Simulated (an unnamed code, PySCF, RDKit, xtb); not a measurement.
# CH4AlBSi: from the formula to a structure, part 2 of 2

Given the formula CH4AlBSi and nothing else, which arrangement of the atoms is the most stable in the gas at 298.15 K, and what are its properties?

xtb, the unnamed code and PySCF; isolated molecules. Earlier steps stand in the parts before.

## Step 10: c991a at CCSD(T)/def2-TZVP

Input file input.yaml:

```yaml
basis:
  gaussian: {orbitals: def2-TZVP}
crystal:
  periodic: [false, false, false]
  atoms:
    - symbol: C
      position_ang: [0.333677, -1.856122, 1.799156]
    - symbol: Al
      position_ang: [1.114998, -0.628256, 0.528161]
    - symbol: B
      position_ang: [-0.012464, -3.146821, 1.152460]
    - symbol: Si
      position_ang: [1.769995, -2.827585, 0.423352]
    - symbol: H
      position_ang: [-0.826895, -4.017097, 1.305247]
    - symbol: H
      position_ang: [0.130101, -1.649760, 2.860933]
    - symbol: H
      position_ang: [1.032930, 0.894243, 0.129803]
    - symbol: H
      position_ang: [2.986875, -3.602213, 0.842137]
correlation: {method: ccsd_t, frozen_orbitals: {Si: 5, H: 0, C: 1, Al: 5, B: 1}}
```

The run is started by

```console
$ dft run input.yaml --threads 2 --pin off --max-ram 4350MiB --events-out events.jsonl --progress --plain --runs-dir runs
```

Output, cut to the lines that bear on the results:

```text
Warning: RAYON_NUM_THREADS=2 ignored (pool sized by the plan → 2); use --threads N
Functional definition: HF
  name "HF"
[...]
1035 factors; integrals over basis functions are off by at most 1.2e-3 eV
[...]
mean field -16209.31454963 eV, -595.6813226308 hartree, gradient 5.8e-6 eV, S^2 0.000000; 1 other end points of the search recorded, 0 dependent functions left out
12 core orbitals not correlated: weight in the atoms' cores, before any rotation towards them, 1.000 or more for the frozen orbitals, at most 0.000 for the correlated occupied ones
reference -16209.31454963 eV, -595.6813226308 hartree; 9, 9 occupied and 139, 139 virtual orbitals, 1035 factors
second order -11.98723368 eV of doubles, -0.00000000 eV of singles
cycle   1  -12.53813583 eV  change   -5.5e-1 eV  update   9.9e-2
[...]
cycle  10  -13.04093510 eV  change    2.0e-5 eV  update   1.7e-5
perturbative correction -0.71114783 eV, -0.0261342005 hartree
Total energy: -16223.06663255 eV, -596.1867023568 hartree
```

Wall time 18 s (2 threads of Arm Neoverse V1, shared host); peak memory 1.1 GiB.

## Step 11: Free energies and the winner

Energies in kcal/mol from c016; G adds the thermal terms to the CCSD(T)/def2-TZVP energy.

| label | SMILES | spin | PBE0-D3(BJ)/def2-SVP | HF/def2-TZVP | MP2/def2-TZVP | CCSD(T)/def2-TZVP | G | share at equilibrium | T1 |
| --- | --- | --- | --- | --- | --- | --- | --- | --- | --- |
| c016 | [CH]1[BH]2[AlH2][Si]12 ‡ | singlet | 0.0 | 0.0 | 0.0 | 0.0 | 0.0 | 100.0 % | 0.016 |
| c319 | [BH]1[CH]2[AlH2][Si]12 ‡ | singlet | 7.3 | 7.7 | 5.5 | 6.5 | 6.4 | < 0.1 % | 0.015 |
| c991a | [BH]1[CH][AlH][SiH]1 ‡ | singlet | 6.9 | 6.7 | 8.7 | 8.7 | 9.2 | < 0.1 % | 0.016 |

‡ marks the bonded skeleton alone, with all bonds drawn single: no Lewis structure was assigned that passes a check against the bond lengths.

Lowest found: c016, `[CH]1[BH]2[AlH2][Si]12` ‡, a singlet of point group Cs. Bond lengths: C1–B3 1.435 Å, Al2–B3 2.185 Å, C1–Si4 1.788 Å, B3–Si4 2.044 Å, C1–H5 1.088 Å, Al2–H6 1.587 Å, Al2–H7 1.587 Å, B3–H8 1.219 Å. Some angles: C1–B3–Al2 132.5°, C1–B3–Si4 58.8°, Al2–B3–Si4 73.7°, B3–C1–Si4 77.9°, C1–Si4–B3 43.4°, C1–B3–H8 143.8°, Al2–B3–H8 83.8°, Si4–B3–H8 157.5°, B3–C1–H5 143.5°, Si4–C1–H5 138.6°.

```xyz
8

C     1.7910    0.8281   -0.1505
Al   -1.1018   -0.6168    0.6345
B     0.3731    0.8915    0.0638
Si    1.4014   -0.8614    0.2853
H     2.6623    1.4208   -0.4218
H    -2.0082   -1.1675   -0.5464
H    -1.5740   -0.5722    2.1492
H    -0.5904    1.6383    0.0541
```

‡ marks the bonded skeleton alone, with all bonds drawn single: no Lewis structure was assigned that passes a check against the bond lengths.

## Step 12: Density, orbitals and dipole (PBE0/def2-TZVPD)

Input file input.yaml:

```yaml
crystal:
  periodic: [false, false, false]
  atoms:
    - {symbol: C, position_ang: [1.790972, 0.828058, -0.150528]}
    - {symbol: Al, position_ang: [-1.101769, -0.616789, 0.634474]}
    - {symbol: B, position_ang: [0.373080, 0.891550, 0.063815]}
    - {symbol: Si, position_ang: [1.401386, -0.861444, 0.285279]}
    - {symbol: H, position_ang: [2.662289, 1.420841, -0.421750]}
    - {symbol: H, position_ang: [-2.008241, -1.167471, -0.546379]}
    - {symbol: H, position_ang: [-1.573982, -0.572168, 2.149196]}
    - {symbol: H, position_ang: [-0.590355, 1.638283, 0.054102]}
basis:
  gaussian: {orbitals: def2-TZVPD}
hamiltonian: {xc: pbe0}
output: {forces: true, orbitals: {seedname: orbitals}}
```

The run is started by

```console
$ dft run input.yaml --threads 2 --pin off --max-ram 4350MiB --events-out events.jsonl --progress --plain --runs-dir runs
```

Output, cut to the lines that bear on the results:

```text
Warning: RAYON_NUM_THREADS=2 ignored (pool sized by the plan → 2); use --threads N
Functional definition: PBE0
  name "PBE0"
[...]
1133 factors; their error is unknown
[...]
mean field -16243.45986271 eV, -596.9361397419 hartree, gradient 1.4e-5 eV, S^2 0.000000; 0 other end points of the search recorded, 0 dependent functions left out
[...]
reference -16243.45990358 eV, -596.9361412440 hartree; 21, 21 occupied and 175, 175 virtual orbitals, 1133 factors
Total energy: -16243.45990358 eV, -596.9361412440 hartree
Atom 0 at     1.790972     0.828058    -0.150528 Å, force    -0.082209    -0.015422     0.016644 eV/Å
Atom 1 at    -1.101769    -0.616789     0.634474 Å, force    -0.032151    -0.023462     0.010365 eV/Å
Atom 2 at     0.373080     0.891550     0.063815 Å, force     0.142477     0.101385    -0.045326 eV/Å
Atom 3 at     1.401386    -0.861444     0.285279 Å, force     0.042192     0.257821    -0.063707 eV/Å
Atom 4 at     2.662289     1.420841    -0.421750 Å, force    -0.297562    -0.198012     0.091626 eV/Å
Atom 5 at    -2.008241    -1.167471    -0.546379 Å, force     0.018480     0.013251     0.037841 eV/Å
Atom 6 at    -1.573982    -0.572168     2.149196 Å, force     0.005349    -0.004743    -0.043572 eV/Å
Atom 7 at    -0.590355     1.638283     0.054102 Å, force     0.203424    -0.130818    -0.003870 eV/Å
Dipole moment:     0.132559     0.047120    -0.031767 e Å
```

Wall time 6 s (2 threads of Arm Neoverse V1, shared host).

## Step 13: Frequencies after a tight-binding relaxation (GFN2-xTB)

Input file start.xyz:

```xyz
8
c016
C      1.790972     0.828058    -0.150528
Al    -1.101769    -0.616789     0.634474
B      0.373080     0.891550     0.063815
Si     1.401386    -0.861444     0.285279
H      2.662289     1.420841    -0.421750
H     -2.008241    -1.167471    -0.546379
H     -1.573982    -0.572168     2.149196
H     -0.590355     1.638283     0.054102
```

The run is started by

```console
$ xtb start.xyz --gfn 2 --ohess tight
```

Output, cut to the lines that bear on the results:

```text
* xtb version 6.7.1
[...]
          :  # basis functions                  32          :
[...]
          :  # electrons                        18          :
[...]
          :  Hamiltonian                  GFN2-xTB          :
[...]
          :  net charge                          0          :
          :  unpaired electrons                  0          :
[...]
   *** convergence criteria satisfied after 16 iterations ***
[...]
   *** GEOMETRY OPTIMIZATION CONVERGED AFTER 13 ITERATIONS ***
[...]
   *** convergence criteria satisfied after 3 iterations ***
[...]
         ::                     SUMMARY                     ::
         :::::::::::::::::::::::::::::::::::::::::::::::::::::
         :: total energy              -8.101162281250 Eh    ::
         :: gradient norm              0.000367844566 Eh/a0 ::
         :: HOMO-LUMO gap              1.598039784053 eV    ::
         ::.................................................::
         :: SCC energy                -8.196059110978 Eh    ::
         :: -> isotropic ES            0.052812964754 Eh    ::
         :: -> anisotropic ES          0.001200673762 Eh    ::
         :: -> anisotropic XC         -0.006885703639 Eh    ::
         :: -> dispersion             -0.005667774282 Eh    ::
         :: repulsion energy           0.094896829728 Eh    ::
         :: add. restraining           0.000000000000 Eh    ::
         :: total charge              -0.000000000000 e     ::
         :::::::::::::::::::::::::::::::::::::::::::::::::::::
[...]
         9        2.0000           -0.3267134              -8.8903 (HOMO)
        10                         -0.2679864              -7.2923 (LUMO)
[...]
     #   Z          covCN         q      C6AA      α(0)
     1   6          2.719    -0.239    34.416     9.603
     2  13          3.462     0.254    95.943    19.960
     3   5          3.160     0.130    19.234     7.314
     4  14          2.257     0.391   182.926    29.076
     5   1          0.926     0.034     2.534     2.489
     6   1          0.872    -0.242    14.724     6.008
     7   1          0.872    -0.243    14.724     6.009
     8   1          0.940    -0.085     5.052     3.514
[...]
          | TOTAL ENERGY               -8.101162281215 Eh   |
          | TOTAL ENTHALPY             -8.056206324339 Eh   |
          | TOTAL FREE ENERGY          -8.092073509879 Eh   |
          | GRADIENT NORM               0.000367897737 Eh/α |
[...]
```

## Step 14: Electronic excitations (TD-B3LYP/def2-SVPD)

An in-house driver calls PySCF's response routines at TD-B3LYP/def2-SVPD; it has no typed input.

Output:

```text
coarse grid: 7904 points
cycle   1  E = -596.8905426198  dE =  2.936e-01  |g| = 4.959e-01  |ddm| = 3.693e+00
cycle   2  E = -596.5810579183  dE =  3.095e-01  |g| = 1.034e+00  |ddm| = 1.806e+00
cycle   3  E = -596.9663590859  dE = -3.853e-01  |g| = 8.873e-02  |ddm| = 1.314e+00
cycle   4  E = -596.9691121693  dE = -2.753e-03  |g| = 4.122e-02  |ddm| = 2.152e-01
cycle   5  E = -596.9695720882  dE = -4.599e-04  |g| = 1.757e-02  |ddm| = 8.163e-02
cycle   6  E = -596.9696902253  dE = -1.181e-04  |g| = 4.003e-03  |ddm| = 3.651e-02
cycle   7  E = -596.9696968057  dE = -6.580e-06  |g| = 3.636e-04  |ddm| = 7.661e-03
final grid: 67720 points
cycle   8  E = -597.0544980560  dE = -1.002e-05  |g| = 2.862e-03  |ddm| = 4.541e-02
cycle   9  E = -597.0544911840  dE =  6.872e-06  |g| = 5.473e-03  |ddm| = 1.064e-02
cycle  10  E = -597.0545005197  dE = -9.336e-06  |g| = 5.226e-04  |ddm| = 6.544e-03
cycle  11  E = -597.0545006196  dE = -9.992e-08  |g| = 1.207e-04  |ddm| = 9.894e-04
cycle  12  E = -597.0545006235  dE = -3.895e-09  |g| = 7.169e-05  |ddm| = 3.230e-04
cycle  13  E = -597.0545006255  dE = -1.997e-09  |g| = 8.486e-06  |ddm| = 1.279e-04
cycle  14  E = -597.0545006256  dE = -2.967e-11  |g| = 1.180e-06  |ddm| = 1.818e-05
converged SCF energy = -597.0545006256

Static polarisability (au): isotropic 86.037, principal 66.446 88.192 103.472

Singlet excitations
state   eV       nm        f      main configurations
  1   4.0286    307.8   0.01376   H->L 0.98
  2   4.4619    277.9   0.03845   H->L+1 0.84
  3   4.6520    266.5   0.00219   H-2->L 0.85, H->L+2 0.13
  4   4.8025    258.2   0.00032   H-1->L+1 0.96
  5   4.9283    251.6   0.01151   H-1->L 0.58, H-2->L+1 0.34
  6   4.9455    250.7   0.00556   H->L+2 0.82, H-2->L 0.12
  7   5.4325    228.2   0.02539   H-2->L+1 0.47, H-1->L 0.26, H-3->L 0.12
  8   5.7850    214.3   0.00209   H-3->L+1 0.98

Triplet excitations (Tamm-Dancoff, eV): 3.1360 3.5323 3.9262
```

The roots found:

| excited state | energy (eV) | strength |
| --- | --- | --- |
| 1 | 4.029 | 0.0138 |
| 2 | 4.462 | 0.0384 |
| 3 | 4.652 | 0.0022 |
| 4 | 4.803 | 0.0003 |
| 5 | 4.928 | 0.0115 |
| 6 | 4.946 | 0.0056 |
| 7 | 5.433 | 0.0254 |
| 8 | 5.785 | 0.0021 |

## Step 15: NMR shieldings (GIAO PBE0/pcSseg-1)

An in-house driver calls PySCF's response routines at GIAO PBE0/pcSseg-1; it has no typed input.

Output:

```text
coarse grid: 7904 points
cycle   1  E = -596.7834561133  dE =  3.187e-01  |g| = 4.553e-01  |ddm| = 2.777e+00
cycle   2  E = -596.5945702427  dE =  1.889e-01  |g| = 8.552e-01  |ddm| = 1.289e+00
cycle   3  E = -596.8452865885  dE = -2.507e-01  |g| = 7.949e-02  |ddm| = 1.025e+00
cycle   4  E = -596.8473413837  dE = -2.055e-03  |g| = 3.085e-02  |ddm| = 1.309e-01
cycle   5  E = -596.8475647443  dE = -2.234e-04  |g| = 1.363e-02  |ddm| = 4.616e-02
cycle   6  E = -596.8476335992  dE = -6.885e-05  |g| = 2.857e-03  |ddm| = 2.200e-02
cycle   7  E = -596.8476365053  dE = -2.906e-06  |g| = 2.634e-04  |ddm| = 4.528e-03
final grid: 67720 points
cycle   8  E = -596.8692928986  dE = -8.560e-06  |g| = 4.521e-03  |ddm| = 1.420e-02
cycle   9  E = -596.8692811458  dE =  1.175e-05  |g| = 7.548e-03  |ddm| = 1.131e-02
cycle  10  E = -596.8692985808  dE = -1.743e-05  |g| = 9.661e-04  |ddm| = 8.043e-03
cycle  11  E = -596.8692988587  dE = -2.779e-07  |g| = 1.606e-04  |ddm| = 1.253e-03
cycle  12  E = -596.8692988653  dE = -6.585e-09  |g| = 7.264e-05  |ddm| = 2.924e-04
cycle  13  E = -596.8692988673  dE = -1.991e-09  |g| = 1.270e-05  |ddm| = 1.191e-04
cycle  14  E = -596.8692988674  dE = -5.900e-11  |g| = 2.288e-06  |ddm| = 1.791e-05
converged SCF energy = -596.8692988674

GIAO shielding tensors (ppm)
atom      isotropic    diamagn.    paramagn.     s11        s22        s33       span
  0 C        3.385     261.726    -258.340   -105.278    -44.344    159.777    265.055
  1 Al     319.711     795.561    -475.849    222.985    316.366    419.783    196.798
  2 B       58.265     208.872    -150.608      4.065     14.322    156.407    152.342
  3 Si     230.608     880.546    -649.937   -316.433    242.089    766.169   1082.603
  4 H       21.811      30.243      -8.432     17.239     22.787     25.406      8.167
  5 H       25.713      28.230      -2.517     23.115     24.431     29.594      6.479
  6 H       25.713      27.930      -2.216     23.115     24.431     29.594      6.479
  7 H       23.455      30.217      -6.761     16.121     26.569     27.677     11.557
```

Isotropic shieldings (absolute, not shifts):

| atoms | shielding (ppm) |
| --- | --- |
| C1 | 3.4 |
| Al2 | 319.7 |
| B3 | 58.3 |
| Si4 | 230.6 |
| H5 | 21.81 |
| H6 | 25.71 |
| H7 | 25.71 |
| H8 | 23.46 |

## Step 16: The cation at the same geometry (PBE0/def2-TZVPD)

Changes to input.yaml since step 12:

```diff
@@ -12,4 +12,9 @@
 basis:
-  gaussian: {orbitals: def2-TZVPD}
-hamiltonian: {xc: pbe0}
-output: {forces: true, orbitals: {seedname: orbitals}}
+  gaussian:
+    orbitals: def2-TZVPD
+hamiltonian:
+  xc: pbe0
+magnetization:
+  spin_polarized: true
+  initial_magnetization: 1
+total_charge: 1
```

The run is started by

```console
$ dft run input.yaml --threads 2 --pin off --max-ram 4350MiB --events-out events.jsonl --progress --plain --runs-dir runs
```

Output:

```text
Warning: RAYON_NUM_THREADS=2 ignored (pool sized by the plan → 2); use --threads N
Functional definition: PBE0
  name "PBE0"
  parameter a = 0.25
  parameter kappa = 0.804
  parameter beta = 0.06672455060314922
  exchange = (1 - a)*pbe_x(kappa = kappa, mu = beta*pi^2/3) + a*exact_x
  correlation = pbe_c(beta = beta)
1133 factors; their error is unknown
mean field evaluation 1: about -16216.0228 eV, gradient 5.8e1 eV
mean field evaluation 2: about -16135.3820 eV, gradient 1.1e2 eV
mean field evaluation 4: about -16233.4681 eV, gradient 1.1e1 eV
mean field evaluation 8: about -16234.3491 eV, gradient 1.8e-1 eV
mean field evaluation 16: about -16234.3640 eV, gradient 1.7e-3 eV
mean field evaluation 32: about -16234.3374 eV, gradient 1.7e0 eV
mean field -16234.36396151 eV, -596.6018715385 hartree, gradient 2.6e-5 eV, S^2 0.764432; 2 other end points of the search recorded, 0 dependent functions left out
reference -16234.36399594 eV, -596.6018728036 hartree; 21, 20 occupied and 175, 176 virtual orbitals, 1133 factors
Total energy: -16234.36399594 eV, -596.6018728036 hartree
```

It took 12 s on 2 threads of Arm Neoverse V1, shared host; peak memory 0.54 GiB.

Difference from the parent: 9.10 eV.

## Step 17: The anion at the same geometry (PBE0/def2-TZVPD)

Changes to input.yaml since step 16:

```diff
@@ -1 +1,4 @@
+basis:
+  gaussian:
+    orbitals: def2-TZVPD
 crystal:
@@ -11,7 +14,3 @@
     - {symbol: H, position_ang: [-0.590355, 1.638283, 0.054102]}
-basis:
-  gaussian:
-    orbitals: def2-TZVPD
-hamiltonian:
-  xc: pbe0
+total_charge: -1
 magnetization:
@@ -19,2 +18,5 @@
   initial_magnetization: 1
-total_charge: 1
+hamiltonian:
+  xc: pbe0
+scf:
+  lower_state_search: off
```

The run is started by

```console
$ dft run input.yaml --threads 2 --pin off --max-ram 4350MiB --events-out events.jsonl --progress --plain --runs-dir runs
```

Output, cut to the lines that bear on the results:

```text
Warning: RAYON_NUM_THREADS=2 ignored (pool sized by the plan → 2); use --threads N
Functional definition: PBE0
  name "PBE0"
[...]
1133 factors; their error is unknown
[...]
mean field -16243.73314910 eV, -596.9461828318 hartree, gradient 4.8e-6 eV, S^2 0.760171; 0 other end points of the search recorded, 0 dependent functions left out
reference -16243.73319319 eV, -596.9461844520 hartree; 22, 21 occupied and 174, 175 virtual orbitals, 1133 factors
Total energy: -16243.73319319 eV, -596.9461844520 hartree
Checks for a lower state left out: stability, starts, cluster_reference, orbital_swaps, neighbouring_geometries, increment
```

It took 7.2 s on 2 threads of Arm Neoverse V1, shared host.

Parent less the species with the added electron: 0.27 eV.

## Step 18: The triplet at the same geometry (PBE0/def2-TZVPD)

Changes to input.yaml since step 17:

```diff
@@ -1,4 +1 @@
-basis:
-  gaussian:
-    orbitals: def2-TZVPD
 crystal:
@@ -14,9 +11,5 @@
     - {symbol: H, position_ang: [-0.590355, 1.638283, 0.054102]}
-total_charge: -1
-magnetization:
-  spin_polarized: true
-  initial_magnetization: 1
-hamiltonian:
-  xc: pbe0
-scf:
-  lower_state_search: off
+basis:
+  gaussian: {orbitals: def2-TZVPD}
+magnetization: {spin_polarized: true, initial_magnetization: 2}
+hamiltonian: {xc: {name: PBE0}}
```

The run is started by

```console
$ dft run input.yaml --threads 2 --pin off --max-ram 4350MiB --events-out events.jsonl --progress --plain --runs-dir runs
```

Output:

```text
Warning: RAYON_NUM_THREADS=2 ignored (pool sized by the plan → 2); use --threads N
Functional definition: PBE0
  name "PBE0"
  parameter a = 0.25
  parameter kappa = 0.804
  parameter beta = 0.06672455060314922
  exchange = (1 - a)*pbe_x(kappa = kappa, mu = beta*pi^2/3) + a*exact_x
  correlation = pbe_c(beta = beta)
1133 factors; their error is unknown
mean field evaluation 1: about -16224.1973 eV, gradient 5.2e1 eV
mean field evaluation 2: about -16134.7199 eV, gradient 1.1e2 eV
mean field evaluation 4: about -16239.9985 eV, gradient 6.5e0 eV
mean field evaluation 8: about -16240.4557 eV, gradient 3.2e-1 eV
mean field evaluation 16: about -16240.4754 eV, gradient 8.3e-3 eV
mean field evaluation 32: about -16240.4754 eV, gradient 1.8e-5 eV
mean field -16240.47544344 eV, -596.8264643566 hartree, gradient 1.8e-5 eV, S^2 2.012024; 6 other end points of the search recorded, 0 dependent functions left out
reference -16240.47548533 eV, -596.8264658963 hartree; 22, 20 occupied and 174, 176 virtual orbitals, 1133 factors
Total energy: -16240.47548533 eV, -596.8264658963 hartree
```

Wall time 18 s (2 threads of Arm Neoverse V1, shared host); peak memory 0.55 GiB.

It lies 2.98 eV above the singlet.

## Step 19: Stability of the closed-shell solution (PBE0/def2-SVP)

Input file geometry.xyz:

```xyz
8

C      1.790972     0.828058    -0.150528
Al    -1.101769    -0.616789     0.634474
B      0.373080     0.891550     0.063815
Si     1.401386    -0.861444     0.285279
H      2.662289     1.420841    -0.421750
H     -2.008241    -1.167471    -0.546379
H     -1.573982    -0.572168     2.149196
H     -0.590355     1.638283     0.054102
```

Input file run.py:

```python
from pyscf import gto, dft

system = gto.M(
    atom='geometry.xyz',
    max_memory=3100,
    basis='def2-svp',
    verbose=3,
)

myscf = dft.RKS(system)
myscf.xc = 'pbe0'
myscf = myscf.density_fit(auxbasis='def2-universal-jkfit')
myscf.max_cycle = 100
myscf.grids.level = 3
myscf.kernel()
if not myscf.converged:
    myscf = myscf.newton().run(myscf.mo_coeff, myscf.mo_occ)

e_tot = myscf.e_tot
print('E(%s) = %.9f' % ('PBE0', e_tot))
mo_i, mo_e, stable_i, stable_e = myscf.stability(internal=True, external=True, return_status=True)
print('stable: internal', stable_i, 'external', stable_e)
```

The run is started by

```console
$ OMP_NUM_THREADS=2 python run.py
```

Output:

```text
converged SCF energy = -596.682672890784
E(PBE0) = -596.682672891
<class 'pyscf.df.df_jk.DFRKS'> wavefunction is stable in the internal stability analysis
<class 'pyscf.df.df_jk.DFRKS'> wavefunction is stable in the real -> complex stability analysis
<class 'pyscf.df.df_jk.DFRKS'> wavefunction is stable in the RHF/RKS -> UHF/UKS stability analysis
stable: internal True external True
```

## Step 20: What came out

The summary covers parts 1 to 2.

| quantity | value |
| --- | --- |
| lowest structure found | [CH]1[BH]2[AlH2][Si]12 ‡, singlet, Cs |
| next finalist | [BH]1[CH]2[AlH2][Si]12 ‡, singlet, 6.4 kcal/mol higher in G |
| share at equilibrium, among the finalists | 100.0 % |
| funnel | 61 starts, 53 minima at GFN2-xTB, 16 screening runs, 6 relaxed, 3 ranked |
| harmonic wavenumbers, lowest and highest (PBE0-D3(BJ)/def2-SVP) | 210 and 3289 cm⁻¹ |
| rotational constants, same geometry | 0.3384, 0.1182, 0.09133 cm⁻¹ |
| dipole moment (PBE0/def2-TZVPD) | 0.69 D |
| HOMO energy (PBE0/def2-TZVPD) | -7.18 eV |
| LUMO energy (PBE0/def2-TZVPD) | -1.90 eV |
| HOMO–LUMO gap (PBE0/def2-TZVPD) | 5.28 eV |
| lowest excitation (TD-B3LYP/def2-SVPD) | 4.03 eV (f = 0.014) |
| strongest of the states computed, same level | 4.46 eV (f = 0.038) |
| lowest triplet excitation, same level, Tamm-Dancoff | 3.14 eV |
| vertical ionisation energy | 9.10 eV |
| vertical electron affinity | 0.27 eV |
| vertical triplet less singlet | +2.98 eV |

**Reading.** The search ends on `[CH]1[BH]2[AlH2][Si]12` ‡. It came from a random start; the drawn patterns missed it. The margin of 6.4 kcal/mol over the next finalist is beyond the usual error of the last level; it says nothing of structures that weren't ranked. PBE0-D3(BJ)/def2-SVP, HF/def2-TZVP and MP2/def2-TZVP already put its bonding pattern lowest among the structures in one piece. Lowest found is not proven lowest: the search is finite, and each finalist counts with one conformer. Patterns outside the rules of the enumeration were met only by chance.

‡ marks the bonded skeleton alone, with all bonds drawn single: no Lewis structure was assigned that passes a check against the bond lengths.
